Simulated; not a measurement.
# Nb3B4: a trial structure relaxed, part 2 of 2

Aim: relax a trial structure of Nb3B4 and see where it ends.

DFT PBE, scalar-relativistic, plane waves, PAW.

## Step 4: Spin check on a coarse mesh

input.yaml

```yaml
crystal:
  lattice:
    - [4.0485626658, 0.0, 0.0]
    - [0.0, 4.0485626658, 0.0]
    - [0.0, 0.0, 7.864482151]
  atoms:
    - { symbol: Nb, position: [0.0, 0.0, 0.1526162963], spin: 1.0 }
    - { symbol: Nb, position: [0.0, 0.0, 0.8473837037], spin: 1.0 }
    - { symbol: Nb, position: [0.0, 0.0, 0.5], spin: 1.0 }
    - { symbol: B, position: [0.0, 0.5, 0.0] }
    - { symbol: B, position: [0.5, 0.0, 0.0] }
    - { symbol: B, position: [0.0, 0.5, 0.5] }
    - { symbol: B, position: [0.5, 0.0, 0.5] }
basis:
  ecutwfc: 420
kpoints:
  mp_grid: { grid: [4, 4, 2] }
hamiltonian:
  xc: pbe
scf:
  occupations: { method: gaussian, width: 0.1 }
  lower_state_search: "off"
output:
  forces: true
  stress: true
  eigenvalues: true
  populations: true
magnetization:
  spin_polarized: true
```

Command:

```console
> dft run input.yaml --threads 1 --pin off --max-ram 2560MiB --backend cpu --events-out ev --progress --plain --runs-dir out
```

Output, cut to the lines that bear on the results:

```text
[...]
SCF converged after 17 iterations
Magnetization: 0.0000 μB (25.5000 up, 25.5000 down)
Absolute magnetization: 0.0000 μB (∫|ρ↑−ρ↓|, with the PAW one-centre terms)
Spin contamination: 0.0000 ħ² per cell (⟨S²⟩ above its minimum at these occupations)
[...]
Free energy (F): -14269.720154 eV
[...]
E sigma→0 (E₀):  -14269.713785 eV
Entropy (-TS):   -0.012739 eV (-1.820 meV/atom)
Fermi energy:    8.139957 eV
[...]
--- Forces (eV/Å), atoms counted from 1 ---
  atom   1  Nb     0.00000000     0.00000000    -0.36852679
  atom   2  Nb     0.00000000     0.00000000     0.36852679
  atom   3  Nb    -0.00000000     0.00000000     0.00000000
  atom   4  B      0.00000000     0.00000000     0.00000000
  atom   5  B      0.00000000     0.00000000     0.00000000
  atom   6  B      0.00000000    -0.00000000     0.00000000
  atom   7  B     -0.00000000    -0.00000000     0.00000000
[...]
--- Stress (GPa, compression-positive) ---
        0.764453       0.000000       0.000000
        0.000000       0.764453       0.000000
        0.000000       0.000000       0.441759
  P = ⅓ Tr σ = 0.6569 GPa (6.569 kbar)
--- Band table (eV; the first three rows and the last of 24) ---
[...]
--- Löwdin populations: 7 sites ---
  site symbol       q [e]    m [muB]
     0     Nb     12.4248     0.0000
     1     Nb     12.4248     0.0000
     2     Nb     13.0529     0.0000
     3      B      3.2778    -0.0000
     4      B      3.2778    -0.0000
     5      B      3.2007    -0.0000
     6      B      3.2007    -0.0000
  spilling = 0.002756 (of n_electrons = 51.000000)
```

Run time: 25 s. Hardware: 1 thread of Intel Xeon at 2.50GHz (Skylake/Cascade Lake), shared host; peak memory 0.44 GiB.

Site by site:

| atom | Löwdin electrons |
| --- | --- |
| Nb1 | 12.42 |
| Nb2 | 12.42 |
| Nb3 | 13.05 |
| B4 | 3.28 |
| B5 | 3.28 |
| B6 | 3.20 |
| B7 | 3.20 |

The same cell is solved with trial moments on Nb. The largest site moment that stays is 0.00 μB and the cell's total 0.00 μB. The workflow keeps spin only above 0.25 μB on a site, so the next run goes without spin.

## Step 5: Full relaxation

The end of the coarse run is made exact in the group found at a tolerance of 0.06 Å and reduced to its primitive cell.

input.yaml

```yaml
crystal:
  lattice:
    - [4.0485626658, 0.0, 0.0]
    - [0.0, 4.0485626658, 0.0]
    - [0.0, 0.0, 7.864482151]
  atoms:
    - { symbol: Nb, position: [0.0, 0.0, 0.1526162963] }
    - { symbol: Nb, position: [0.0, 0.0, 0.8473837037] }
    - { symbol: Nb, position: [0.0, 0.0, 0.5] }
    - { symbol: B, position: [0.0, 0.5, 0.0] }
    - { symbol: B, position: [0.5, 0.0, 0.0] }
    - { symbol: B, position: [0.0, 0.5, 0.5] }
    - { symbol: B, position: [0.5, 0.0, 0.5] }
basis:
  ecutwfc: 420
kpoints:
  mp_grid: { grid: [10, 10, 6] }
hamiltonian:
  xc: pbe
scf:
  occupations: { method: gaussian, width: 0.1 }
output:
  forces: true
  stress: true
  eigenvalues: true
  write_density: true
  write_potential: true
  elf: true
  volumetric_format: npy
relax:
  adjacent_minimum: "off"
  f_tol: 0.01
  max_steps: 80
  cell: { stress_tol: 0.05 }
```

Command:

```console
> dft run input.yaml --threads 1 --pin off --max-ram 2560MiB --backend cpu --events-out ev --progress --plain --runs-dir out
```

Output:

```text
Warning: RAYON_NUM_THREADS=1 ignored (pool sized by the plan → 1); use --threads N
[... 9 set-up lines as earlier in the session ...]
Crystal: 7 atoms, lattice volume = 128.906 Å³
Basis set: ecut = 420 eV, 2499 PW (Γ), exchange–correlation on 60×60×108 points (8 copies of the dense FFT grid, shifted against one another)
Bands: 33, of which v1, the nominal top of the filled ones, is band 26 counted from 1 (25 counted from 0)
[... 1 set-up line as earlier in the session ...]
Space group: P4/mmm (ITA 123), of the structure as read, at distance tolerance 5.1e-5 Å
k-points: 84 of 600
[... 8 set-up lines as earlier in the session ...]
SCF iter   1: F=—  HF=-14269.706590 eV  |F-HF|=—  |Δ(HF+E_count)|=         —  Δρ=1.38e-2  dr2=4.68e-1  ethr=1.77e-3  ⟨swp⟩=5.2  Hψ=11182  notcnv=0
preconditioner: auto → LDOS  [metal: Δε(μ)=0.009 eV  Ē_g=4.748 eV  σ=0.100 eV  W_gap=0.05  n_scr=36 (ndim 8)  ℏωp=17.0 eV  f_vac=0.028  D(μ)=5.64/eV (n_scr^D=46)  β→1.0]
SCF iter   2: F=—  HF=-14269.658494 eV  |F-HF|=—  |Δ(HF+E_count)|=   4.81e-2  Δρ=5.71e-3  dr2=6.94e-2  ethr=9.18e-4  ⟨swp⟩=2.0  Hψ=4740  notcnv=0  defer=144
SCF iter   3: F=—  HF=-14269.650815 eV  |F-HF|=—  |Δ(HF+E_count)|=   7.68e-3  Δρ=1.25e-3  dr2=3.54e-3  ethr=1.36e-4  ⟨swp⟩=2.0  Hψ=4151  notcnv=0  defer=144
SCF iter   4: F=—  HF=-14269.650541 eV  |F-HF|=—  |Δ(HF+E_count)|=   2.74e-4  Δρ=3.00e-4  dr2=1.44e-4  ethr=6.95e-6  ⟨swp⟩=2.1  Hψ=3819  notcnv=0  defer=144
SCF iter   5: F=—  HF=-14269.650533 eV  |F-HF|=—  |Δ(HF+E_count)|=   8.88e-6  Δρ=7.82e-5  dr2=1.97e-5  ethr=2.82e-7  ⟨swp⟩=2.1  Hψ=4437  notcnv=0  defer=144
SCF iter   6: F=—  HF=-14269.650541 eV  |F-HF|=—  |Δ(HF+E_count)|=   8.21e-6  Δρ=1.64e-5  dr2=3.75e-7  ethr=3.86e-8  ⟨swp⟩=2.6  Hψ=4374  notcnv=0  defer=137
SCF iter   7: F=-14269.650541 eV  HF=-14269.650541 eV  |F-HF|=1.13e-8  |Δ(HF+E_count)|=   3.15e-7  Δρ=4.41e-6  dr2=4.40e-8  ethr=1.96e-10  ⟨swp⟩=14.2  Hψ=19293  notcnv=0
SCF 1 converged in 7 iterations: F = -14269.650541 eV  dr2 = 4.40e-8
relax step   1: F+E_penalty+E_count = -14269.65054105 eV  Δ(F+E_penalty+E_count) = +0.000e0 eV  max|allowed force component| = 1.111e-1 eV/Å  Δτ_max = 0.0000 Å  P = +0.236 GPa  Ω = 128.906 Å³  (7 SCF iters, dr2 threshold 1.00e-7 eV, accepted)
Crystal: 7 atoms, lattice volume = 128.930 Å³
[... 2 set-up lines as earlier in the session ...]
iter 1 solved again at ethr=3.95e-6 eV; its pass at ethr=3.10e-3 eV (dr2=2.01e-3 eV) is discarded
SCF iter   1: F=—  HF=-14269.651279 eV  |F-HF|=—  |Δ(HF+E_count)|=         —  Δρ=8.37e-4  dr2=2.10e-3  ethr=3.95e-6  ⟨swp⟩=2.3  Hψ=13188  notcnv=0
preconditioner: auto → LDOS  [metal: Δε(μ)=0.009 eV  Ē_g=4.697 eV  σ=0.100 eV  W_gap=0.05  n_scr=36 (ndim 8)  ℏωp=17.0 eV  f_vac=0.031  D(μ)=5.37/eV (n_scr^D=46)  β→1.0]
SCF iter   2: F=—  HF=-14269.651083 eV  |F-HF|=—  |Δ(HF+E_count)|=   1.97e-4  Δρ=1.90e-4  dr2=6.93e-5  ethr=3.95e-6  ⟨swp⟩=2.0  Hψ=3314  notcnv=0
SCF iter   3: F=—  HF=-14269.651087 eV  |F-HF|=—  |Δ(HF+E_count)|=   4.00e-6  Δρ=9.77e-5  dr2=2.80e-5  ethr=1.36e-7  ⟨swp⟩=2.2  Hψ=4349  notcnv=0
SCF iter   4: F=-14269.651083 eV  HF=-14269.651083 eV  |F-HF|=9.90e-8  |Δ(HF+E_count)|=   4.07e-6  Δρ=1.83e-5  dr2=4.42e-7  ethr=1.37e-9  ⟨swp⟩=9.1  Hψ=20480  notcnv=0
SCF 2 converged in 4 iterations: F = -14269.651083 eV  dr2 = 4.42e-7
relax step   2: F+E_penalty+E_count = -14269.65108256 eV  Δ(F+E_penalty+E_count) = -5.415e-4 eV  max|allowed force component| = 4.566e-2 eV/Å  Δτ_max = 0.0051 Å  P = +0.037 GPa  Ω = 128.930 Å³  energy of the carried Pulay correction = -1.140e-5 eV  (4 SCF iters, dr2 threshold 7.00e-7 eV, accepted)
Crystal: 7 atoms, lattice volume = 129.070 Å³
iter 1 solved again at ethr=2.04e-7 eV; its pass at ethr=3.10e-3 eV (dr2=1.04e-4 eV) is discarded
SCF iter   1: F=—  HF=-14269.651122 eV  |F-HF|=—  |Δ(HF+E_count)|=         —  Δρ=2.17e-4  dr2=1.08e-4  ethr=2.04e-7  ⟨swp⟩=3.1  Hψ=13375  notcnv=0
preconditioner: auto → LDOS  [metal: Δε(μ)=0.011 eV  Ē_g=4.695 eV  σ=0.100 eV  W_gap=0.06  n_scr=36 (ndim 8)  ℏωp=17.0 eV  f_vac=0.032  D(μ)=5.36/eV (n_scr^D=46)  β→1.0]
SCF iter   2: F=—  HF=-14269.651111 eV  |F-HF|=—  |Δ(HF+E_count)|=   1.10e-5  Δρ=6.53e-5  dr2=6.09e-6  ethr=2.04e-7  ⟨swp⟩=2.0  Hψ=3704  notcnv=0
SCF iter   3: F=—  HF=-14269.651112 eV  |F-HF|=—  |Δ(HF+E_count)|=   1.09e-6  Δρ=3.97e-5  dr2=4.57e-6  ethr=1.19e-8  ⟨swp⟩=2.0  Hψ=4633  notcnv=0
SCF iter   4: F=—  HF=-14269.651111 eV  |F-HF|=—  |Δ(HF+E_count)|=   9.14e-7  Δρ=1.20e-5  dr2=2.58e-7  ethr=8.96e-9  ⟨swp⟩=2.0  Hψ=4269  notcnv=0
SCF iter   5: F=-14269.651111 eV  HF=-14269.651111 eV  |F-HF|=4.09e-8  |Δ(HF+E_count)|=   1.49e-8  Δρ=4.80e-6  dr2=5.15e-8  ethr=2.56e-10  ⟨swp⟩=8.6  Hψ=16517  notcnv=0
SCF 3 converged in 5 iterations: F = -14269.651111 eV  dr2 = 5.15e-8
relax step   3: F+E_penalty+E_count = -14269.65111110 eV  Δ(F+E_penalty+E_count) = -2.855e-5 eV  max|allowed force component| = 2.102e-3 eV/Å  Δτ_max = 0.0013 Å  P = -0.019 GPa  Ω = 129.070 Å³  energy of the carried Pulay correction = -7.580e-5 eV  (5 SCF iters, dr2 threshold 1.30e-7 eV, accepted)
Initial wavefunctions: pseudopotential atomic-orbital guess (no wavefunctions were taken with the density)
iter 1 solved again at ethr=5.16e-8 eV; its pass at ethr=3.10e-3 eV (dr2=2.63e-5 eV) is discarded
SCF iter   1: F=—  HF=-14269.651187 eV  |F-HF|=—  |Δ(HF+E_count)|=         —  Δρ=1.27e-5  dr2=6.61e-8  ethr=5.16e-8  ⟨swp⟩=3.6  Hψ=19270  notcnv=0
preconditioner: auto → LDOS  [metal: Δε(μ)=0.010 eV  Ē_g=4.696 eV  σ=0.100 eV  W_gap=0.06  n_scr=36 (ndim 8)  ℏωp=17.0 eV  f_vac=0.032  D(μ)=5.37/eV (n_scr^D=46)  β→1.0]
SCF iter   2: F=—  HF=-14269.651195 eV  |F-HF|=—  |Δ(HF+E_count)|=   8.36e-6  Δρ=4.47e-6  dr2=3.58e-8  ethr=1.30e-10  ⟨swp⟩=2.5  Hψ=5012  notcnv=0
SCF iter   3: F=—  HF=-14269.651195 eV  |F-HF|=—  |Δ(HF+E_count)|=   4.51e-8  Δρ=1.37e-6  dr2=2.10e-9  ethr=7.03e-11  ⟨swp⟩=2.1  Hψ=4624  notcnv=0
SCF iter   4: F=—  HF=-14269.651195 eV  |F-HF|=—  |Δ(HF+E_count)|=   3.45e-8  Δρ=2.91e-7  dr2=1.15e-10  ethr=4.12e-12  ⟨swp⟩=2.0  Hψ=3548  notcnv=0
SCF iter   5: F=-14269.651195 eV  HF=-14269.651195 eV  |F-HF|=1.16e-10  |Δ(HF+E_count)|=  1.09e-10  Δρ=1.12e-7  dr2=2.04e-11  ethr=1.00e-12  ⟨swp⟩=6.8  Hψ=12913  notcnv=0
SCF 4 converged in 5 iterations: F = -14269.651195 eV  dr2 = 2.04e-11
relax step   4: F+E_penalty+E_count = -14269.65119486 eV  Δ(F+E_penalty+E_count) = -8.375e-5 eV  max|allowed force component| = 2.189e-3 eV/Å  Δτ_max = 0.0000 Å  P = -0.019 GPa  Ω = 129.070 Å³  stress off target by 3.19e-2 GPa  SCF on the basis re-selected at this cell (its energy is not comparable with the rows above)  (5 SCF iters)
basis re-selected at this cell: Δ(F+E_penalty+E_count) = -8.375e-5 eV, ΔP = +0.000 GPa vs the last step (what re-selecting the basis moved, of the pressure what is left beyond the Pulay correction that the steps carried, after the strain that the cell walked since its last selection, with what the two solves' SCF thresholds leave and, on support functions, any second-order correction that the steps lacked; it is no measure of the basis error at this ecutwfc). This SCF's stress stands 3.19e-2 GPa from its target on what of the cell is left free (relax.cell.stress_tol is 5.00e-2 GPa) and its largest allowed force component is 2.19e-3 eV/Å (relax.f_tol is 1.00e-2 eV/Å): within both
SCF converged after 5 iterations
Free energy (F): -14269.651195 eV
Harris-Foulkes:  -14269.651195 eV  (|F-HF|=1.16e-10)
Internal energy: -14269.624344 eV  (E = F + TS)
E sigma→0 (E₀):  -14269.637769 eV
Entropy (-TS):   -0.026851 eV (-3.836 meV/atom)
Fermi energy:    7.953760 eV
--- Per-component energies (eV) ---
  E_band       = -551.817537
  E_kinetic    = 1354.302065
  E_local      = -4019.064093  (includes V_loc(G=0)·N_el)
  E_nonlocal   = 418.889052
  E_hartree    = 1403.213619
  E_xc         = -644.113392
  E_vxc        = -776.642955  (∫ρ·V_xc dr)
  E_paw        = -9535.904197  (= ΣΔE_a)
  E_vpaw       = -335.728876  (= ΣTr[D̂ρ^β])
  E_aug_tail   = 0.000012  (compensation charges beyond the density's cutoff)
  E_ewald      = -3246.947409
  E_smearing   = -0.026851  (= −TS)
  E_closure    = 0.000000  (closes the sum)
  Σ components = -14269.651195   (vs F -14269.651195, Δ=0.00e0)
--- Forces (eV/Å), atoms counted from 1 ---
  atom   1  Nb     0.00000000     0.00000000    -0.00218855
  atom   2  Nb     0.00000000     0.00000000     0.00218855
  atom   3  Nb    -0.00000000    -0.00000000     0.00000000
  atom   4  B      0.00000000     0.00000000     0.00000000
  atom   5  B      0.00000000     0.00000000     0.00000000
  atom   6  B      0.00000000    -0.00000000     0.00000000
  atom   7  B      0.00000000     0.00000000     0.00000000
  max |Σ_I F_I| component: 3.77e-30 eV/Å
--- Stress (GPa, compression-positive) ---
       -0.012179       0.000000       0.000000
        0.000000      -0.012179       0.000000
        0.000000       0.000000      -0.031915
  P = ⅓ Tr σ = -0.0188 GPa (-0.188 kbar)
--- Band table (eV; the first three rows and the last of 84) ---
  k-point 0: bands = ["-47.0809", "-46.7728", "-45.4250", "-24.0333", "-23.1001", "-23.1001", "-22.8320", "-22.8320", "-22.5869", "-21.8411", "-21.8411", "-21.4433", "0.0570", "0.9072", "2.4564", "3.2686", "4.5409", "4.5409", "4.7225", "5.4362", "6.0262", "7.5245", "8.0579", "8.0579", "8.5747", "8.7978", "8.7978", "9.2464", "9.4077", "9.7883", "10.6143", "10.7058", "10.7058"]
  k-point 1: bands = ["-47.0804", "-46.7735", "-45.4248", "-24.0549", "-23.0996", "-23.0996", "-22.8328", "-22.8328", "-22.5230", "-21.8409", "-21.8409", "-21.4873", "0.1007", "0.8406", "2.4723", "3.2368", "4.5243", "4.5243", "4.8449", "5.5883", "6.0679", "7.3574", "8.1532", "8.1532", "8.5934", "8.7873", "8.7873", "8.8486", "9.3352", "9.8445", "10.5075", "10.7087", "10.7087"]
  k-point 2: bands = ["-47.0794", "-46.7749", "-45.4244", "-24.0951", "-23.0984", "-23.0984", "-22.8344", "-22.8344", "-22.3806", "-21.8404", "-21.8404", "-21.5930", "0.2187", "0.6791", "2.5079", "3.1705", "4.4920", "4.4920", "5.1384", "5.9839", "6.1524", "7.0325", "7.9927", "8.3827", "8.3827", "8.6375", "8.7420", "8.7420", "9.2139", "9.9265", "10.3111", "10.7286", "10.7286"]
  k-point 83: bands = ["-47.0769", "-46.7734", "-45.4257", "-24.1100", "-23.1260", "-23.1260", "-22.8633", "-22.8633", "-22.2911", "-21.8398", "-21.8398", "-21.6520", "2.2178", "2.2178", "4.1930", "4.1930", "4.4362", "4.5546", "5.1384", "5.1489", "5.4741", "5.5089", "5.5089", "7.0968", "7.4296", "7.4461", "8.5528", "8.7475", "8.7475", "9.7632", "10.0105", "10.0105", "10.2204"]
--- Relaxed structure (3 steps of the walk, 3 accepted, 1 SCFs on fresh bases) ---
  F+E_penalty+E_count = -14269.65119486 eV   max|allowed force component| = 2.189e-3 eV/Å   (the final SCF, on the basis selected at the relaxed cell)
  cell:  # Å, volume = 129.0703 Å³
    - [4.053764586958534, 0.0, 0.0]
    - [0.0, 4.053764586958534, 0.0]
    - [0.0, 0.0, 7.854335129342103]
  atoms:
    - { symbol: Nb, position: [-3.557184676150075e-36, 2.654615429962742e-37, 0.15309714652599238] }
    - { symbol: Nb, position: [-3.557184676150075e-36, 2.654615429962742e-37, 0.8469028534740074] }
    - { symbol: Nb, position: [1.1308661731641281e-35, 2.6546154299627416e-37, 0.4999999999999999] }
    - { symbol: B, position: [-2.1236923439701944e-37, 0.5, 0.0] }
    - { symbol: B, position: [0.5, -4.778307773932936e-37, 0.0] }
    - { symbol: B, position: [-3.1855385159552904e-36, 0.5, 0.4999999999999999] }
    - { symbol: B, position: [0.5, 6.371077031910582e-37, 0.4999999999999999] }
```

It took 2.8 min on 1 thread of Intel Xeon at 2.50GHz (Skylake/Cascade Lake), shared host; peak memory 0.58 GiB.

Relaxation path:

```csv
step,E - E(step 1) (eV/cell),largest force component (eV/Å),pressure (GPa),volume (Å³)
1,0.0000,0.1111,0.24,128.91
2,-0.0005,0.0457,0.04,128.93
3,-0.0006,0.0021,-0.02,129.07
4,-0.0007,0.0022,-0.02,129.07
```

Step 1 is the start. Step 4 repeats the geometry before it on a plane-wave basis chosen anew for that cell, so its energy need not be comparable with the rows above.

|  | before | after | change |
| --- | --- | --- | --- |
| a (Å) | 4.049 | 4.054 | +0.1 % |
| b (Å) | 4.049 | 4.054 | +0.1 % |
| c (Å) | 7.864 | 7.854 | -0.1 % |
| volume (Å³/atom) | 18.42 | 18.44 | +0.1 % |
| shortest distance (Å) | 2.024 | 2.027 | +0.1 % |
| space group (0.01 Å) | P4/mmm | P4/mmm | same |

Forces and stress were held to the start's 16 operations: a distortion of lower symmetry was not tested.

Density in a lattice plane of the grid's cell (edges 4.05 and 7.85 Å, at 0.000 of the third edge), which holds Nb and B.

Ten even steps from ' ' (0.06 e/Å³) to '@' (5.16 e/Å³):
```
--::..  ..........  ..::
@@##--..          ..--##
%%@@++..          ..++@@
@@%%--              --%%
--::                  ::
                        
                        
--::                  ::
@@%%--..............--%%
%%@@++......  ......++@@
@@%%--..............--%%
--::                  ::
                        
                        
--::                  ::
@@%%--              --%%
%%@@++..          ..++@@
@@##--..          ..--##
--::..  ..........  ..::
..      ....  ....      
```
Columns run along the first of these edges and rows up along the second, over one cell in 12 and 20 even steps from the bottom left corner. Atoms in the plane (fractional): Nb at (1.00, 0.15), Nb at (1.00, 0.85), Nb at (0.00, 0.50), B at (0.50, 0.00), B at (0.50, 0.50).

ELF in the same plane.

Ten even steps from ' ' (0.00) to '@' (0.83):
```
##++--**@@##--##@@**--++
%%%%**==%%@@@@@@%%==**%%
  **@@++==%%%%%%==++@@**
**%%%%--::--==--::--%%%%
%%##--..............--##
====::::::------::::::==
----::--**##%%##**--::--
%%**----%%@@@@@@%%----**
%%%%##==%%##--##%%==##%%
  **%%++%%--  --%%++%%**
%%%%##==%%##--##%%==##%%
%%**----%%@@@@@@%%----**
----::--**##%%##**--::--
====::::::------::::::==
%%##--..............--##
**%%%%--::--==--::--%%%%
  **@@++==%%%%%%==++@@**
%%%%**==%%@@@@@@%%==**%%
##++--**@@##--##@@**--++
----==%%@@--  --@@%%==--
```
Columns run along the first of these edges and rows up along the second, over one cell in 12 and 20 even steps from the bottom left corner. Atoms in the plane (fractional): Nb at (1.00, 0.15), Nb at (1.00, 0.85), Nb at (0.00, 0.50), B at (0.50, 0.00), B at (0.50, 0.50).

Both are smooth fields of the valence electrons: close to the nuclei they are not physical.

Maxima of ELF outside the ion cores: 0.83 on the B–Nb line, 0.8 Å from B; 0.80 beside B, off the lines to its neighbours, 0.8 Å from B.

## Step 6: Results

The summary covers parts 1 to 2. Changes of volume or cell count from the first structure of part 1.

| quantity | value |
| --- | --- |
| symmetry at the end (tolerance 0.05 Å) | space group P4/mmm (No. 123) |
| conventional cell | a = 4.054 Å, b = 4.054 Å, c = 7.854 Å, α = 90.00°, β = 90.00°, γ = 90.00° |
| volume | 18.44 Å³/atom |
| energy over the elements | +1.55 eV/atom |
| gap on the mesh | none (metal) |

What this shows: The space group P4/mmm (No. 123) is kept, and the volume per atom grows by 44.1 % from the first guess. The formation energy is positive, so the separate elements lie lower. No finished test with a distortion of lower symmetry is shown, so the end may be a saddle point. Where forces pass 15 eV/Å atoms stand far too close, the PAW spheres overlap strongly and those numbers are rough. Other magnetic orders were not searched.
